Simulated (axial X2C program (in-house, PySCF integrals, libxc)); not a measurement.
# HgCa: from the state search to constants

Aim: find the lowest determinant of HgCa, scan the bond at several levels and fit the constants, once spin-free and once with spin–orbit coupling.

Program: an in-house X2C program for linear molecules on PySCF integrals. Level of theory: all-electron X2C, Hg dyall-cv3z, Ca dyall-cv3z. These are calculated values, not measurements.

## Step 1: The job

File task.json:

```json
{"zs": [80, 20], "q": 0, "bas": ["dyall-cv3z", "dyall-cv3z"], "levels": ["PBE0", "HF", "BHandHLYP"], "cc": true, "r0": 3.04, "thr": -1.0, "nmax": 90, "npts": 10, "nst": 2, "ntry": 6}
```

Keys: zs atomic numbers; q charge; bas basis sets; levels methods (HF also brings MP2); cc coupled cluster on or off; r0 starting distance in Å; thr threshold in hartree for freezing inner shells (an s shell follows its p shell); nmax most natural virtual spinors; npts points asked for on the curve; nst determinants followed; ntry starts of the search.

Run with:

```console
python so2c.py task.json out
```

Spin-free means the one-electron spin-free X2C Hamiltonian; two-component (2c) means X2C with spin–orbit coupling and atomic mean-field two-electron Coulomb and Gaunt terms. Basis: Hg dyall-cv3z contracted to [13s14p9d6f4g], Ca dyall-cv3z contracted to [11s12p6d4f]; Gaussian nuclei, density fitting. Masses: Hg 201.971 u, Ca 39.963 u.

Notation: σ, π±, δ± give the projection m of an orbital's angular momentum (0, ±1, ±2), α and β its spin, Λ and M_S the sums; ω is the projection of a spinor's total angular momentum and Ω the sum. Logs are in hartree.

The results follow Hamiltonian by Hamiltonian and level by level.

## Step 2: Search for the lowest determinant

PBE0 moves the distance from 3.040 Å to 3.686 Å and compares determinants there.

Spin-free determinants:

| ΔE (eV) | state | open shells |
| --- | --- | --- |
| 0.00 | M_S = 0, Λ = 0 | closed shell |
| 1.49 | M_S = 1, Λ = 1 | beyond closed shells: σα, π+α |
| 1.54 | M_S = 1, Λ = 0 | beyond closed shells: 2 × σα |
| 1.76 | M_S = 0, Λ = 1 | beyond closed shells: σα, π+β |
| 2.19 | M_S = 1, Λ = 2 | beyond closed shells: σα, δ+α |
| 2.52 | M_S = 0, Λ = 2 | beyond closed shells: σα, δ+β |

Two-component determinants:

| ΔE (eV) | state | open shells |
| --- | --- | --- |
| 0.00 | Ω = 0 | closed shell |
| 1.49 | Ω = 1 | excess of +ω over −ω: 2 × ω = 1/2 |
| 1.53 | Ω = 2 | excess of +ω over −ω: ω = 1/2, ω = 3/2 |
| 1.82 | Ω = 1 | excess of +ω over −ω: ω = -1/2, ω = 3/2 |
| 2.19 | Ω = 3 | excess of +ω over −ω: ω = 1/2, ω = 5/2 |
| 2.51 | Ω = 2 | excess of +ω over −ω: ω = -1/2, ω = 5/2 |

## Step 3: PBE0, spin-free

State followed: M_S = 0, Λ = 0 (closed shell). The scan is laid around 3.686 Å, a first estimate of the minimum, and this SCF restarts from the orbitals of the search.

The SCF at the reference distance of 3.686 Å:

```text
spin-free X2C-1e  PBE0
basis functions 283  fitting functions 1194  grid points 5807
iter        total energy     max residual
   1     -20306.098516173     3.00e-05
   2     -20306.098516174     2.70e-05
   3     -20306.098516180     4.24e-06
converged
one-electron -28280.40637389  Coulomb 8158.73266178  exact exchange -101.94491155  xc functional -312.18242575  nuclear repulsion 229.70253323
```

Along the bond, energies from the lowest point:

| R (Å) | E (eV) | μ (D) | HOMO (eV) | LUMO (eV) | iterations |
| --- | --- | --- | --- | --- | --- |
| 3.465 | 0.0118 | -0.16 | -4.16 | -1.36 | 12 |
| 3.575 | 0.0030 | -0.07 | -4.19 | -1.32 | 10 |
| 3.686 | 0.0000 | 0.00 | -4.22 | -1.28 | 3 |
| 3.815 | 0.0015 | 0.07 | -4.25 | -1.26 | 11 |
| 3.944 | 0.0063 | 0.13 | -4.27 | -1.26 | 10 |
| 4.110 | 0.0152 | 0.18 | -4.29 | -1.25 | 12 |

Dipoles are positive if Ca is the positive end.

Outer orbitals at the reference distance:

```tsv
symmetry	occupied	ε (eV)	atomic character
π+α	yes	-30.35	100% Ca p
π-α	yes	-30.35	100% Ca p
σα	yes	-30.33	100% Ca p
σα	yes	-11.85	99% Hg d
π-α	yes	-11.83	100% Hg d
π+α	yes	-11.83	100% Hg d
δ-α	yes	-11.82	100% Hg d
δ+α	yes	-11.82	100% Hg d
σα	yes	-7.86	83% Hg s, 7% Ca p, 6% Ca s
σα	yes	-4.22	77% Ca s, 15% Hg p, 4% Hg s
π-α	no	-1.28	55% Ca p, 38% Hg p, 7% Ca d
π+α	no	-1.28	55% Ca p, 38% Hg p, 7% Ca d
σα	no	-1.26	46% Hg p, 38% Ca p, 7% Ca s
π-α	no	-0.63	50% Ca d, 34% Ca p, 16% Hg p
```

PBE0 fields in the half plane through the axis: z from -2.4 to 6.0 Å across, distance from the axis 0.15 to 2.25 Å upwards; Hg lies at z = 0 and Ca at z = 3.686 Å; the ELF is damped to zero where the density is low.

log10 density (e/bohr³). Ten even steps from '0' (-4.26 ) to '9' (1.90 ):
```
00011112221111112222222222111
00112222222222222222222222211
01122333333322222233333322221
11223344444333223333333332222
12233445554433333334444333222
12234456665443333345555433322
12334567776543333456666543322
12334568986544333466876543322
```

ELF. Ten even steps from '0' (0.00 ) to '9' (0.96 ):
```
00000111110000025899999999852
00012222222100026888889999985
00123333332210136653334799998
01233333333321134210001258999
02333333333332232001321015999
13333345554332221037886202799
23333456465333320279689511599
23333463336433320384838710499
```

Re = 3.707 Å, ωe = 49.4 cm⁻¹, ωexe = 0.741 cm⁻¹, Be = 0.03678 cm⁻¹, De = 0.098 eV, μ = 0.01 D.

## Step 4: HF, spin-free

The SCF at the reference distance of 3.686 Å:

```text
spin-free X2C-1e  HF
basis functions 283  fitting functions 1194  grid points 5807
iter        total energy     max residual
   1     -20299.750825065     1.33e+00
   2     -20299.791544531     1.70e-02
   3     -20299.792501110     7.05e-02
   4     -20299.793190152     7.37e-03
   5     -20299.793200719     1.55e-04
   6     -20299.793201698     4.69e-04
   7     -20299.793201823     8.99e-05
   8     -20299.793201864     7.83e-05
   9     -20299.793201869     2.42e-05
  10     -20299.793201870     1.25e-06
converged
one-electron -28281.52272776  Coulomb 8159.99187405  exact exchange -407.96488138  xc functional 0.00000000  nuclear repulsion 229.70253323
```

No constants are quoted: the lowest point is the long end of the scan.

## Step 5: BHandHLYP, spin-free

Output at 3.686 Å:

```text
spin-free X2C-1e  BHandHLYP
basis functions 283  fitting functions 1194  grid points 5807
iter        total energy     max residual
   1     -20306.283276500     4.29e-01
   2     -20306.287118088     5.48e-03
   3     -20306.287269027     1.28e-02
   4     -20306.287293151     1.06e-03
   5     -20306.287293535     3.61e-04
   6     -20306.287293696     5.50e-05
   7     -20306.287293698     8.16e-06
converged
one-electron -28281.25043770  Coulomb 8159.62895766  exact exchange -203.92602207  xc functional -210.44232481  nuclear repulsion 229.70253323
```

No constants are quoted: the lowest point is the long end of the scan.

## Step 6: Correlated methods, spin-free

Correlated methods: 14 electrons correlated (frozen shells, counted by type: Hg 5 s, 4 p, 2 d, 1 f; Ca 3 s, 2 p), 340 virtual spinors in MP2, 90 natural virtuals in coupled cluster.

Output of the correlated part at 3.686 Å:

```text
correlated 14  virtual 340  natural virtual 90  E(MP2) -0.471327769  MP2 remainder -0.031880667
iter   CCSD correlation   residual
   1     -0.399859211   1.72e-01
   2     -0.414524737   6.53e-02
   3     -0.414829095   2.91e-02
   4     -0.414841327   9.11e-03
   5     -0.414929332   2.52e-03
   6     -0.414901473   7.90e-04
   7     -0.414891068   2.47e-04
   8     -0.414893446   1.17e-04
   9     -0.414893459   5.59e-05
  10     -0.414893773   1.29e-05
  11     -0.414893729   4.55e-06
  12     -0.414893694   1.96e-06
  13     -0.414893675   8.81e-07
(T) -0.016332905  T1 0.0192  D1 0.0443  max T2 0.147
```

T1 in the output is the amplitude norm over the root of the electron number; divide by √2 for the Lee–Taylor value.

MP2: No constants are quoted: too few points lie around the minimum for a second fit to confirm the first.

CCSD: No constants are quoted: the lowest point is the long end of the scan.

CCSD(T): No constants are quoted: the lowest point is the long end of the scan.

## Step 7: A higher determinant, spin-free

State: M_S = 1, Λ = 1 (beyond closed shells: σα, π+α).

Output at the reference distance:

```text
spin-free X2C-1e  PBE0
basis functions 283  fitting functions 1194  grid points 5807
iter        total energy     max residual
   1     -20306.043849085     4.74e-05
   2     -20306.043849093     3.30e-05
   3     -20306.043849100     3.57e-06
converged
one-electron -28280.46463648  Coulomb 8158.85527089  exact exchange -101.95061500  xc functional -312.18640174  nuclear repulsion 229.70253323
```

| R (Å) | E above the lowest PBE0 point (eV) |
| --- | --- |
| 3.465 | 1.380 |
| 3.575 | 1.435 |
| 3.686 | 1.488 |
| 3.815 | 1.544 |
| 3.944 | 1.594 |
| 4.110 | 1.648 |

No constants are quoted: the lowest point is the short end of the scan.

## Step 8: The spin-free curves together

Energy (eV) of the followed determinant, spin-free, from each level's lowest point:

| R (Å) | PBE0 | HF | MP2 | CCSD | CCSD(T) | BHandHLYP |
| --- | --- | --- | --- | --- | --- | --- |
| 3.465 | 0.012 | 0.148 | 0.034 | 0.071 | 0.050 | 0.044 |
| 3.575 | 0.003 | 0.107 | 0.018 | 0.047 | 0.030 | 0.026 |
| 3.686 | 0.000 | 0.075 | 0.008 | 0.030 | 0.017 | 0.014 |
| 3.815 | 0.001 | 0.045 | 0.002 | 0.016 | 0.007 | 0.006 |
| 3.944 | 0.006 | 0.022 | 0.000 | 0.007 | 0.002 | 0.002 |
| 4.110 | 0.015 | 0.000 | 0.001 | 0.000 | 0.000 | 0.000 |

## Step 9: PBE0, 2c

State followed: Ω = 0 (closed shell). The scan is laid around 3.686 Å, a first estimate of the minimum, and this SCF restarts from the orbitals of the search.

Output at 3.686 Å:

```text
two-component X2C + atomic mean field  PBE0
basis functions 283  fitting functions 1194  grid points 5807
iter        total energy     max residual
   1     -20309.485338459     1.70e-05
   2     -20309.485338459     1.57e-06
converged
one-electron -28262.33965084  Coulomb 8155.90734121  exact exchange -101.92736136  xc functional -312.20401619  nuclear repulsion 229.70253323  atomic mean-field constant -18.62418450
```

Along the bond, energies from the lowest point:

| R (Å) | E (eV) | μ (D) | HOMO (eV) | LUMO (eV) | iterations |
| --- | --- | --- | --- | --- | --- |
| 3.465 | 0.0069 | -0.02 | -4.17 | -1.58 | 12 |
| 3.575 | 0.0008 | 0.05 | -4.20 | -1.53 | 11 |
| 3.686 | 0.0000 | 0.11 | -4.23 | -1.50 | 2 |
| 3.815 | 0.0036 | 0.16 | -4.25 | -1.46 | 11 |
| 3.944 | 0.0101 | 0.21 | -4.28 | -1.43 | 10 |
| 4.110 | 0.0206 | 0.24 | -4.30 | -1.40 | 12 |

Dipoles are positive if Ca is the positive end.

Outer spinors at the reference distance:

| ω | occupied | ε (eV) | atomic character | λ mixture |
| --- | --- | --- | --- | --- |
| 1/2 | yes | -30.59 | 100% Ca p | 69% π, 31% σ |
| 3/2 | yes | -30.23 | 100% Ca p | 100% π |
| 1/2 | yes | -30.22 | 100% Ca p | 69% σ, 31% π |
| 1/2 | yes | -12.95 | 100% Hg d | 59% π, 41% σ |
| 3/2 | yes | -12.94 | 100% Hg d | 80% δ, 20% π |
| 1/2 | yes | -11.13 | 99% Hg d | 59% σ, 41% π |
| 3/2 | yes | -11.12 | 100% Hg d | 80% π, 20% δ |
| 5/2 | yes | -11.11 | 100% Hg d | 100% δ |
| 1/2 | yes | -7.86 | 83% Hg s, 7% Ca p, 6% Ca s | 100% σ |
| 1/2 | yes | -4.23 | 77% Ca s, 16% Hg p, 4% Hg s | 100% σ |
| 1/2 | no | -1.50 | 53% Hg p, 34% Ca p, 8% Ca d | 61% π, 39% σ |
| 3/2 | no | -1.22 | 63% Ca p, 31% Hg p, 6% Ca d | 100% π |
| 1/2 | no | -1.18 | 53% Ca p, 36% Hg p, 5% Ca d | 58% σ, 42% π |
| 1/2 | no | -0.67 | 44% Ca d, 42% Ca p, 15% Hg p | 93% π, 7% σ |

PBE0 fields in the half plane through the axis: z from -2.4 to 6.0 Å across, distance from the axis 0.15 to 2.25 Å upwards; Hg lies at z = 0 and Ca at z = 3.686 Å; the ELF is damped to zero where the density is low.

log10 density (e/bohr³). Ten even steps from '0' (-4.26 ) to '9' (1.90 ):
```
00011112221111112222222222111
00112222222222222222222222211
01122333333322222233333322221
11223344444333223333333332222
12233445554433333334444333222
12234456665443333345555433322
12334567776543333456666543322
12334568986544333466876543322
```

ELF. Ten even steps from '0' (0.00 ) to '9' (0.96 ):
```
00000111110000025899999999852
00012222222100026888889999985
00123333332210136653334699998
01233333333321134210001258999
02333333333332232001321015999
13333345554332221037886202799
23333456465333320279689511599
23333463336433320384838710499
```

Re = 3.649 Å, ωe = 52.3 cm⁻¹, ωexe = 0.738 cm⁻¹, Be = 0.03794 cm⁻¹, De = 0.109 eV, μ = 0.09 D.

## Step 10: HF, 2c

The SCF at the reference distance of 3.686 Å:

```text
two-component X2C + atomic mean field  HF
basis functions 283  fitting functions 1194  grid points 5807
iter        total energy     max residual
   1     -20303.063406360     1.33e+00
   2     -20303.104395856     1.77e-02
   3     -20303.105358299     6.95e-02
   4     -20303.106040969     7.42e-03
   5     -20303.106052590     1.64e-04
   6     -20303.106054106     6.43e-04
   7     -20303.106054422     1.90e-04
   8     -20303.106054547     1.01e-04
   9     -20303.106054563     3.94e-05
  10     -20303.106054566     3.27e-06
  11     -20303.106054567     8.23e-06
  12     -20303.106054567     2.77e-06
converged
one-electron -28263.40827502  Coulomb 8157.11719265  exact exchange -407.89332092  xc functional 0.00000000  nuclear repulsion 229.70253323  atomic mean-field constant -18.62418450
```

No constants are quoted: the lowest point is the long end of the scan.

## Step 11: BHandHLYP, 2c

The SCF at the reference distance of 3.686 Å:

```text
two-component X2C + atomic mean field  BHandHLYP
basis functions 283  fitting functions 1194  grid points 5807
iter        total energy     max residual
   1     -20309.649654519     4.28e-01
   2     -20309.653527800     5.48e-03
   3     -20309.653676889     1.26e-02
   4     -20309.653701023     1.08e-03
   5     -20309.653701475     3.98e-04
   6     -20309.653701662     7.81e-05
   7     -20309.653701670     6.54e-06
converged
one-electron -28263.16609296  Coulomb 8156.78547939  exact exchange -203.89073346  xc functional -210.46070336  nuclear repulsion 229.70253323  atomic mean-field constant -18.62418450
```

No constants are quoted: the lowest point is the long end of the scan.

## Step 12: MP2 and beyond, 2c

Correlated methods: 14 electrons correlated (frozen shells, counted by type: Hg 5 s, 4 p, 2 d, 1 f; Ca 3 s, 2 p), 340 virtual spinors in MP2, 90 natural virtuals in coupled cluster.

Output of the correlated part at 3.686 Å:

```text
correlated 14  virtual 340  natural virtual 90  E(MP2) -0.471921040  MP2 remainder -0.031940158
iter   CCSD correlation   residual
   1     -0.400284496   1.72e-01
   2     -0.414983369   6.55e-02
   3     -0.415321962   2.92e-02
   4     -0.415330057   9.07e-03
   5     -0.415420629   2.58e-03
   6     -0.415393098   7.97e-04
   7     -0.415382229   2.46e-04
   8     -0.415384461   1.15e-04
   9     -0.415384470   5.60e-05
  10     -0.415384786   1.41e-05
  11     -0.415384748   5.47e-06
  12     -0.415384706   2.60e-06
  13     -0.415384683   1.32e-06
  14     -0.415384682   6.16e-07
(T) -0.016404500  T1 0.0192  D1 0.0440  max T2 0.147
```

MP2: No constants are quoted: too few points lie around the minimum for a second fit to confirm the first.

CCSD: No constants are quoted: the lowest point is the long end of the scan.

CCSD(T): No constants are quoted: the lowest point is the long end of the scan.

## Step 13: A higher determinant, 2c

State: Ω = 1 (excess of +ω over −ω: 2 × ω = 1/2).

Output at the reference distance:

```text
two-component X2C + atomic mean field  PBE0
basis functions 283  fitting functions 1194  grid points 5807
iter        total energy     max residual
   1     -20309.430538036     3.39e-05
   2     -20309.430538037     4.61e-06
converged
one-electron -28265.09422431  Coulomb 8158.76232847  exact exchange -101.94079832  xc functional -312.23619260  nuclear repulsion 229.70253323  atomic mean-field constant -18.62418450
```

| R (Å) | E above the lowest PBE0 point (eV) |
| --- | --- |
| 3.465 | 1.413 |
| 3.575 | 1.454 |
| 3.686 | 1.491 |
| 3.815 | 1.530 |
| 3.944 | 1.563 |
| 4.110 | 1.601 |

No constants are quoted: the lowest point is the short end of the scan.

## Step 14: The 2c curves together

Energy (eV) of the followed determinant, 2c, from each level's lowest point:

| R (Å) | PBE0 | HF | MP2 | CCSD | CCSD(T) | BHandHLYP |
| --- | --- | --- | --- | --- | --- | --- |
| 3.465 | 0.007 | 0.143 | 0.029 | 0.066 | 0.045 | 0.035 |
| 3.575 | 0.001 | 0.103 | 0.014 | 0.043 | 0.026 | 0.019 |
| 3.686 | 0.000 | 0.072 | 0.006 | 0.027 | 0.014 | 0.010 |
| 3.815 | 0.004 | 0.044 | 0.001 | 0.014 | 0.006 | 0.003 |
| 3.944 | 0.010 | 0.022 | 0.000 | 0.006 | 0.002 | 0.000 |
| 4.110 | 0.021 | 0.000 | 0.002 | 0.000 | 0.000 | 0.000 |

The whole job took 3.4 min on 1 thread of Arm Neoverse V2, shared host; peak memory 1.1 GiB.

## Step 15: What came out

Lowest determinant that the search found at its distance, spin-free: M_S = 0, Λ = 0 (closed shell).

Lowest determinant that the search found at its distance, 2c: Ω = 0 (closed shell).

```
Hamiltonian  level  Re (Å)  ωe (cm⁻¹)  De (eV)  μ (D)
  spin-free   PBE0   3.707       49.4    0.098   0.01
         2c   PBE0   3.649       52.3    0.109   0.09
```

Dipoles are positive if Ca is the positive end. No constants: spin-free HF (the lowest point is the long end of the scan); spin-free MP2 (too few points lie around the minimum for a second fit to confirm the first); spin-free CCSD (the lowest point is the long end of the scan); spin-free CCSD(T) (the lowest point is the long end of the scan); spin-free BHandHLYP (the lowest point is the long end of the scan); 2c HF (the lowest point is the long end of the scan); 2c MP2 (too few points lie around the minimum for a second fit to confirm the first); 2c CCSD (the lowest point is the long end of the scan); 2c CCSD(T) (the lowest point is the long end of the scan); 2c BHandHLYP (the lowest point is the long end of the scan).

Time per point (s) on 1 thread of Arm Neoverse V2, shared host (2c runs); the times are rough: PBE0 0.99.

In words: At PBE0, going from spin-free to two-component changes Re by -57 mÅ, ωe by +5.7 %, so spin–orbit coupling matters for this bond. It costs about 1.5 times the time. De moves by +0.01 eV; both De rest on single-determinant atoms, which can miss part of an open shell's spin–orbit lowering.

De refers to Hg + Ca, each in the lowest determinant found, which need not be this curve's own limit. The state is a single determinant with fixed occupations, the lowest that a limited PBE0 search found. The closed shell is kept restricted; where the fragments are open shells, the energy then runs too high at long range. Dissociation energies refer to the lowest single-determinant-based atoms at the same level and basis.
